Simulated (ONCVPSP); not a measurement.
# An ONCV potential for Ge, from input to tests

Task: generate the file, and judge it by its errors in other configurations, its logarithmic derivatives, its ghosts and its cutoff.

The numbers are computed with ONCVPSP 4.0.1 (PW91, scalar-relativistic, spin-unpolarised reference atom).

## Step 1: Settings

The settings as typed:

```
element                 : germanium (Ge, Z = 32)
type                    : optimised norm-conserving Vanderbilt (ONCV)
frozen core             : [Ne] 3s2
valence charge          : 20
reference configuration : 3p6 3d10 4s2 4p2
partial waves           : 4s: rc 1.40 bohr, ncon 4, nbas 7, qcut 3.8 1/bohr, 2 projectors, debl 3.3 Ha; 3p+4p: rc 0.90 bohr, ncon 5, nbas 10, qcut 17.4 1/bohr, 3 projectors, debl 2.4 Ha; 3d: rc 1.25 bohr, ncon 5, nbas 10, qcut 10.2 1/bohr, 3 projectors, debl 2.6 Ha
local potential         : polynomial inside 0.65 bohr (lpopt 4, dvloc0 2 Ha)
core correction         : not asked for
```

The nodes and maxima of the atom's own shells, from an earlier all-electron run, set the scale for the radii.

All-electron outer shells of the reference configuration (PW91, scalar-relativistic, ld1.x):

```json
{"shell": "2p", "level (eV)": "-1199.20", "outermost node (bohr)": "–", "outermost maximum (bohr)": "0.14"}
{"shell": "3s", "level (eV)": "-168.48", "outermost node (bohr)": "0.26", "outermost maximum (bohr)": "0.54"}
{"shell": "3p", "level (eV)": "-115.67", "outermost node (bohr)": "0.23", "outermost maximum (bohr)": "0.54"}
{"shell": "3d", "level (eV)": "-29.39", "outermost node (bohr)": "–", "outermost maximum (bohr)": "0.50"}
{"shell": "4s", "level (eV)": "-11.80", "outermost node (bohr)": "0.77", "outermost maximum (bohr)": "1.75"}
{"shell": "4p", "level (eV)": "-3.94", "outermost node (bohr)": "0.82", "outermost maximum (bohr)": "2.22"}
```

## Step 2: The generation run

Input file Ge.dat:

```
# ATOM AND REFERENCE CONFIGURATION
# atsym  z   nc   nv     iexc    psfile
  Ge 32.00    4    4  -109134      upf
#
#   n    l    f
    1    0    2.00
    2    0    2.00
    2    1    6.00
    3    0    2.00
    3    1    6.00
    3    2   10.00
    4    0    2.00
    4    1    2.00
#
# PSEUDOPOTENTIAL AND OPTIMIZATION
# lmax
    2
#
#   l,   rc,      ep,       ncon, nbas, qcut
    0    1.40    0.00    4    7    3.80
    1    0.90    0.00    5   10   17.40
    2    1.25    0.00    5   10   10.20
#
# LOCAL POTENTIAL
# lloc, lpopt,  rc(5),   dvloc0
    4    4    0.65    2.00
#
# VANDERBILT-KLEINMAN-BYLANDER PROJECTORs
# l, nproj, debl
    0    2    3.30
    1    3    2.40
    2    3    2.60
#
# MODEL CORE CHARGE
# icmod, fcfact, rcfact
    0    0.00    0.00
#
# LOG DERIVATIVE ANALYSIS
# epsh1, epsh2, depsh
   -6.00    5.00    0.04
#
# OUTPUT GRID
# rlmax, drl
    6.00    0.01
#
# TEST CONFIGURATIONS
# ncnf
    4
# nvcnf
#   n    l    f
    4
    3    1    6.00
    3    2   10.00
    4    0    2.00
    4    1    1.00
#
    4
    3    1    6.00
    3    2   10.00
    4    0    2.00
    4    1    0.00
#
    4
    3    1    6.00
    3    2   10.00
    4    0    1.00
    4    1    0.00
#
    4
    3    1    6.00
    3    2   10.00
    4    0    1.00
    4    1    2.00
#
```

Command:

```console
$ oncvpsp.x < Ge.dat > Ge.out
```

What the program wrote to Ge.out (without the consistency checks and plot data):

```text
ONCVPSP  (Optimized Norm-Conservinng Vanderbilt PSeudopotential)
scalar-relativistic version 4.0.1

#   n    l    f        energy (Ha)
    1    0    2.00    -4.0289180E+02
    2    0    2.00    -5.0422857E+01
    2    1    6.00    -4.4069869E+01
    3    0    2.00    -6.1915364E+00
    3    1    6.00    -4.2507719E+00
    3    2   10.00    -1.0801486E+00
    4    0    2.00    -4.3380569E-01
    4    1    2.00    -1.4480989E-01

Reference configufation results
  iterations    28
  all-electron total energy (Ha)   -2.09930646D+03

Begin loop to  construct optimized pseudo wave functions
and semi-local pseudopoentials for all angular momenta

   Wellstate for l =  0  n =  6
     eigenvalue =   2.8662
     asymptotic potential =   3.3662
     half-point radius =  3.2240

Calculating optimized projector #   1

 for l=   0

    Fraction of norm inside rc  0.174099
    Optimizing pswf for qcut=   3.81 a_B^-1,  ecut=   7.26 Ha
    Residual kinetic energy error=  2.93D-03 Ha

    Energy error per electron        Cutoff
         Ha          eV             Ha
         0.01000     0.27211        5.53
         0.00100     0.02721       16.82
         0.00010     0.00272       58.50
         0.00001     0.00027       83.54

Calculating optimized projector #   2

 for l=   0

    Fraction of norm inside rc  0.090245
    Optimizing pswf for qcut=   3.81 a_B^-1,  ecut=   7.26 Ha
    Residual kinetic energy error=  6.17D-02 Ha

    Energy error per electron        Cutoff
         Ha          eV             Ha
         0.01000     0.27211       38.45
         0.00100     0.02721       81.85
         0.00010     0.00272       94.92
         0.00001     0.00027      130.15

   Wellstate for l =  1  n =  5
     eigenvalue =   2.2552
     asymptotic potential =   2.7552
     half-point radius =  2.5028

Calculating optimized projector #   1

 for l=   1

    Fraction of norm inside rc  0.846110
    Optimizing pswf for qcut=  17.39 a_B^-1,  ecut= 151.14 Ha
    Residual kinetic energy error=  3.77D-07 Ha

    Energy error per electron        Cutoff
         Ha          eV             Ha
         0.01000     0.27211       45.29
         0.00100     0.02721       78.51
         0.00010     0.00272      110.47
         0.00001     0.00027      129.04

Calculating optimized projector #   2

 for l=   1

    Fraction of norm inside rc  0.020658
    Optimizing pswf for qcut=  17.39 a_B^-1,  ecut= 151.14 Ha
    Residual kinetic energy error=  3.58D-08 Ha

    Energy error per electron        Cutoff
         Ha          eV             Ha
         0.01000     0.27211       31.30
         0.00100     0.02721       44.12
         0.00010     0.00272       60.03
         0.00001     0.00027      110.02

Calculating optimized projector #   3

 for l=   1

    Fraction of norm inside rc  0.034510
    Optimizing pswf for qcut=  17.39 a_B^-1,  ecut= 151.14 Ha
    Residual kinetic energy error=  1.25D-07 Ha

    Energy error per electron        Cutoff
         Ha          eV             Ha
         0.01000     0.27211       36.94
         0.00100     0.02721       49.23
         0.00010     0.00272       93.67
         0.00001     0.00027      120.94

   Wellstate for l =  2  n =  5
     eigenvalue =   1.5199
     asymptotic potential =   2.0199
     half-point radius =  3.8721

   Wellstate for l =  2  n =  6
     eigenvalue =   4.1199
     asymptotic potential =   4.6199
     half-point radius =  3.1647

Calculating optimized projector #   1

 for l=   2

    Fraction of norm inside rc  0.901340
    Optimizing pswf for qcut=  10.21 a_B^-1,  ecut=  52.12 Ha
    Residual kinetic energy error=  5.25D-03 Ha

    Energy error per electron        Cutoff
         Ha          eV             Ha
         0.01000     0.27211       49.19
         0.00100     0.02721      156.01
         0.00010     0.00272      240.74
         0.00001     0.00027      263.17

Calculating optimized projector #   2

 for l=   2

    Fraction of norm inside rc  0.051707
    Optimizing pswf for qcut=  10.21 a_B^-1,  ecut=  52.12 Ha
    Residual kinetic energy error=  2.56D-03 Ha

    Energy error per electron        Cutoff
         Ha          eV             Ha
         0.01000     0.27211       45.74
         0.00100     0.02721       59.53
         0.00010     0.00272      195.96
         0.00001     0.00027      288.40

Calculating optimized projector #   3

 for l=   2

    Fraction of norm inside rc  0.082035
    Optimizing pswf for qcut=  10.21 a_B^-1,  ecut=  52.12 Ha
    Residual kinetic energy error=  9.80D-03 Ha

    Energy error per electron        Cutoff
         Ha          eV             Ha
         0.01000     0.27211       51.95
         0.00100     0.02721       80.63
         0.00010     0.00272      230.62
         0.00001     0.00027      356.74

Construct Vanderbilt / Kleinmman-Bylander projectors

B matrix Hermiticity error, ll=   0
   1   2   -1.9973E-04

  Orthonormal projector coefficients  2.4638E+01  4.1273E+00

B matrix Hermiticity error, ll=   1
   1   2    4.9860E-04
   1   3   -1.0679E-03
   2   3    8.7484E-05

  Orthonormal projector coefficients  9.9125E+00  2.3931E+00  4.2895E-01

B matrix Hermiticity error, ll=   2
   1   2   -2.9708E-04
   1   3    5.4189E-04
   2   3    1.1405E-04

  Orthonormal projector coefficients -1.3755E+02 -9.6806E+00 -5.4112E+00

Pseudoatom total energy -221.351779

Diagnostic tests using Vanderbilt-Kleinman-Bylander pseudopotentials
  1 or more projectors used as specified by nproj input data

   l    rcore       rmatch      e in        delta e   norm test  slope test

   0   1.4065956   1.4493029  -0.4338057   0.0000014   1.0000911   1.0000767
   0   1.4065956   1.4493029   2.8661943   0.0000233   1.0002448   1.0002448

   1   0.9034803   0.9309119  -4.2507719   0.0000272   1.0002672   1.0003155
   1   0.9034803   0.9309119  -0.1448099   0.0000195   1.0002380   1.0001536
   1   0.9034803   0.9309119   2.2551901   0.0004077   1.0006651   1.0006651

   2   1.2554737   1.2935926  -1.0801486  -0.0000125   1.0001831   1.0002010
   2   1.2554737   1.2935926   1.5198514   0.0000283   1.0003041   1.0003041
   2   1.2554737   1.2935926   4.1198514  -0.0000095   1.0005529   1.0005529

 Testing for bound ghosts
   n   l    E NL Schr. Eq   E Basis Diag.   E Cutoff

       0                       -1.148584     93.76  WARNING - GHOST(-)
   1   0       -0.433804       -0.405091     93.76

   2   1       -4.250745       -4.250595    756.95
   3   1       -0.144790        0.473718    756.95

   3   2       -1.080161       -1.079876    430.46

 Testing for highly-localized positive-energy ghosts
       l    <radius>/rc     E Basis Diag.   E Cutoff

       2        0.652225        9.878177    430.46  WARNING - GHOST(+)

       2        0.484794       77.497006    430.46  WARNING - GHOST(+)

       2        0.487410      140.845251    430.46  WARNING - GHOST(+)

       2        0.482496      223.310405    430.46  WARNING - GHOST(+)

Test configuration 0

   n   l     f        eae           eps        diff
   1   0  2.0000 -402.89180195
   2   0  2.0000  -50.42285686
   2   1  6.0000  -44.06986922
   3   0  2.0000   -6.19153639
   3   1  6.0000   -4.25077191   -4.25074475    2.72D-05
   3   2 10.0000   -1.08014858   -1.08016105   -1.25D-05
   4   0  2.0000   -0.43380569   -0.43380427    1.42D-06
   4   1  2.0000   -0.14480989   -0.14479037    1.95D-05

    Total energies and differences
      AE_ref= -2.09930646D+03  AE_tst= -2.09930646D+03  dif=  0.00D+00
      PS_ref= -2.21351779D+02  PS_tst= -2.21351779D+02  dif=  8.81D-12
      PSP excitation error= -8.81D-12

Test configuration 1

   n   l     f        eae           eps        diff
   1   0  2.0000 -403.22768619
   2   0  2.0000  -50.75596404
   2   1  6.0000  -44.40333494
   3   0  2.0000   -6.52419906
   3   1  6.0000   -4.58345608   -4.58474610   -1.29D-03
   3   2 10.0000   -1.41210543   -1.41293820   -8.33D-04
   4   0  2.0000   -0.73340623   -0.73335971    4.65D-05
   4   1  1.0000   -0.41577226   -0.41576954    2.72D-06

    Total energies and differences
      AE_ref= -2.09930646D+03  AE_tst= -2.09903075D+03  dif=  2.76D-01
      PS_ref= -2.21351779D+02  PS_tst= -2.21076056D+02  dif=  2.76D-01
      PSP excitation error= -2.17D-05

Test configuration 2

   n   l     f        eae           eps        diff
   1   0  2.0000 -403.63752116
   2   0  2.0000  -51.15944622
   2   1  6.0000  -44.80759113
   3   0  2.0000   -6.92654306
   3   1  6.0000   -4.98575505   -4.98904226   -3.29D-03
   3   2 10.0000   -1.81254610   -1.81468521   -2.14D-03
   4   0  2.0000   -1.07916884   -1.07903519    1.34D-04

    Total energies and differences
      AE_ref= -2.09930646D+03  AE_tst= -2.09846025D+03  dif=  8.46D-01
      PS_ref= -2.21351779D+02  PS_tst= -2.20505448D+02  dif=  8.46D-01
      PSP excitation error= -1.21D-04

Test configuration 3

   n   l     f        eae           eps        diff
   1   0  2.0000 -404.16714418
   2   0  2.0000  -51.67628168
   2   1  6.0000  -45.32552641
   3   0  2.0000   -7.44351722
   3   1  6.0000   -5.50223770   -5.50011117    2.13D-03
   3   2 10.0000   -2.32376478   -2.32332671    4.38D-04
   4   0  1.0000   -1.48996325   -1.48982509    1.38D-04

    Total energies and differences
      AE_ref= -2.09930646D+03  AE_tst= -2.09717764D+03  dif=  2.13D+00
      PS_ref= -2.21351779D+02  PS_tst= -2.19222801D+02  dif=  2.13D+00
      PSP excitation error= -1.67D-04

Test configuration 4

   n   l     f        eae           eps        diff
   1   0  2.0000 -403.29388990
   2   0  2.0000  -50.81951132
   2   1  6.0000  -44.46685340
   3   0  2.0000   -6.58979560
   3   1  6.0000   -4.64883329   -4.64396162    4.87D-03
   3   2 10.0000   -1.47559170   -1.47335994    2.23D-03
   4   0  1.0000   -0.76939513   -0.76975160   -3.56D-04
   4   1  2.0000   -0.44445864   -0.44438860    7.00D-05

    Total energies and differences
      AE_ref= -2.09930646D+03  AE_tst= -2.09870942D+03  dif=  5.97D-01
      PS_ref= -2.21351779D+02  PS_tst= -2.20754505D+02  dif=  5.97D-01
      PSP excitation error= -2.34D-04
```

It took 8.7 s on 1 thread, shared host.

Partial waves on a coarse radial grid (AE all-electron, PS pseudo):

| r (bohr) | 3p AE | 3p PS |
| --- | --- | --- |
| 0.070 | -0.5821 | 0.0582 |
| 0.140 | -0.6488 | 0.2224 |
| 0.210 | -0.1751 | 0.4624 |
| 0.280 | 0.4081 | 0.7346 |
| 0.350 | 0.8780 | 0.9902 |
| 0.420 | 1.1756 | 1.1872 |
| 0.490 | 1.3164 | 1.3007 |
| 0.560 | 1.3415 | 1.3285 |
| 0.630 | 1.2898 | 1.2846 |
| 0.700 | 1.1940 | 1.1928 |
| 0.770 | 1.0766 | 1.0763 |
| 0.840 | 0.9523 | 0.9521 |
| 0.910 | 0.8306 | 0.8304 |
| 0.980 | 0.7166 | 0.7164 |
| 1.050 | 0.6130 | 0.6128 |
| 1.120 | 0.5208 | 0.5207 |
| 1.190 | 0.4402 | 0.4400 |
| 1.260 | 0.3704 | 0.3703 |
| 1.330 | 0.3105 | 0.3104 |
| 1.400 | 0.2595 | 0.2594 |
| 1.470 | 0.2163 | 0.2163 |
| 1.540 | 0.1800 | 0.1799 |
| 1.610 | 0.1494 | 0.1494 |
| 1.680 | 0.1239 | 0.1239 |
| 1.750 | 0.1026 | 0.1025 |
| 1.820 | 0.0848 | 0.0848 |

## Step 3: Transferability, from the output's test configurations

The tests as a table, with energies relative to 3p6 3d10 4s2 4p2.

| valence configuration | charge | ΔE all-electron (eV) | error AE − PS (meV) |
| --- | --- | --- | --- |
| 3p6 3d10 4s2 4p1 | +1 | 7.502 | -0.6 |
| 3p6 3d10 4s2 4p0 | +2 | 23.027 | -3.3 |
| 3p6 3d10 4s1 4p0 | +3 | 57.928 | -4.5 |
| 3p6 3d10 4s1 4p2 | +1 | 16.246 | -6.4 |

## Step 4: Logarithmic derivatives

Taken from the files of the generation run. The phase is arctan(r·R′/R) of the radial function R, unwrapped, with energies in Ha. A pole is an energy at which the radial function vanishes at the test radius. The pseudo phase is shifted by a multiple of π to meet the all-electron one at the reference energy. Levels narrower than the energy grid can be missing from the poles. The last column is the largest difference on the grid between −0.5 and +0.5 Ha.

```tsv
channel	radius (bohr)	reference (Ha)	poles AE	poles PS	window around the reference with phases within 0.05 rad (Ha)	largest difference near zero (rad)
s	1.42	-0.43	none	-1.16	above -1.0	0.002
p	0.91	-0.14	-1.83	-1.83	the whole range	0.000
d	1.27	-1.08	-0.52	-0.52	the whole range	0.000
```

Phases (rad) along the scan:

| E (Ha) | s AE | s PS | d AE | d PS |
| --- | --- | --- | --- | --- |
| -5.96 | 1.474 | 4.428 | 1.266 | 1.266 |
| -5.40 | 1.343 | 4.406 | 1.243 | 1.243 |
| -4.84 | 1.289 | 4.379 | 1.214 | 1.214 |
| -4.28 | 1.243 | 4.344 | 1.175 | 1.175 |
| -3.72 | 1.192 | 4.300 | 1.121 | 1.121 |
| -3.16 | 1.128 | 4.239 | 1.036 | 1.036 |
| -2.60 | 1.039 | 4.151 | 0.878 | 0.878 |
| -2.04 | 0.904 | 4.014 | 0.479 | 0.479 |
| -1.48 | 0.682 | 3.775 | -0.612 | -0.612 |
| -0.92 | 0.299 | 0.316 | -1.359 | -1.359 |
| -0.36 | -0.251 | -0.251 | -1.627 | -1.627 |
| 0.20 | -0.735 | -0.733 | -1.780 | -1.780 |
| 0.76 | -1.031 | -1.029 | -1.912 | -1.912 |
| 1.32 | -1.203 | -1.203 | -2.062 | -2.062 |
| 1.88 | -1.312 | -1.312 | -2.276 | -2.276 |
| 2.44 | -1.387 | -1.387 | -2.624 | -2.624 |
| 3.00 | -1.442 | -1.442 | -3.157 | -3.156 |
| 3.56 | -1.485 | -1.485 | -3.694 | -3.694 |
| 4.12 | -1.521 | -1.521 | -4.043 | -4.043 |
| 4.68 | -1.552 | -1.552 | -4.246 | -4.246 |

## Step 5: Convergence and ghost test

From the same output: the cutoffs (Ha) at which the residual kinetic energy of the hardest occupied pseudo-wave falls to 1 and 0.1 mHa per electron are 156 Ha and 241 Ha.

The program's own ghost test: GHOST(-) flagged for s at -31.3 eV; GHOST(+) flagged for d at 268.8 eV, d at 2108.8 eV, d at 3832.6 eV, d at 6076.6 eV.

Cutoff (Ha) at which the first wave of each channel reaches a given error (Ha per electron):

| error | s | p | d |
| --- | --- | --- | --- |
| 1.0e-02 | 5.5 | 45.3 | 49.2 |
| 3.2e-03 | 7.2 | 50.9 | 66.6 |
| 1.0e-03 | 16.8 | 78.5 | 156.0 |
| 3.2e-04 | 50.1 | 98.2 | 223.6 |
| 1.0e-04 | 58.5 | 110.5 | 240.7 |
| 3.2e-05 | 64.7 | 120.7 | 252.7 |
| 1.0e-05 | 83.5 | 129.0 | 263.2 |

## Step 6: What came out

```
                                                quantity                                                  value
  cutoffs for 1 and 0.1 mHa per electron, occupied waves                                      156 Ha and 241 Ha
                                            bound ghosts                                         s at -31.25 eV
                                          GHOST(+) flags  d at 269 eV, d at 2109 eV, d at 3833 eV, d at 6077 eV
                            largest test error (AE − PS)                         -6.4 meV, for 3p6 3d10 4s1 4p2
largest phase difference near zero energy, channels read                                              0.002 rad
```

What this shows: It has a bound ghost (s), a state that the atom doesn't have, and that rules the file out. The worst unpolarised test, 3p6 3d10 4s1 4p2, is off by 6.4 meV on 16.2 eV; by total energies transferability rates as good. Atomic tests can pass in spite of a ghost, since they solve only for the levels asked. It counts as very hard, with 156 Ha needed at the looser tolerance. At the looser tolerance the 3d wave is the slowest; 3p needs 79 Ha. Near zero energy the phases of the channels with partial waves agree within 0.002 rad. The pseudo curves have a pole with no partner nearby in the atom's: s at -1.16 Ha. The program also flags highly localised states, GHOST(+) (d).
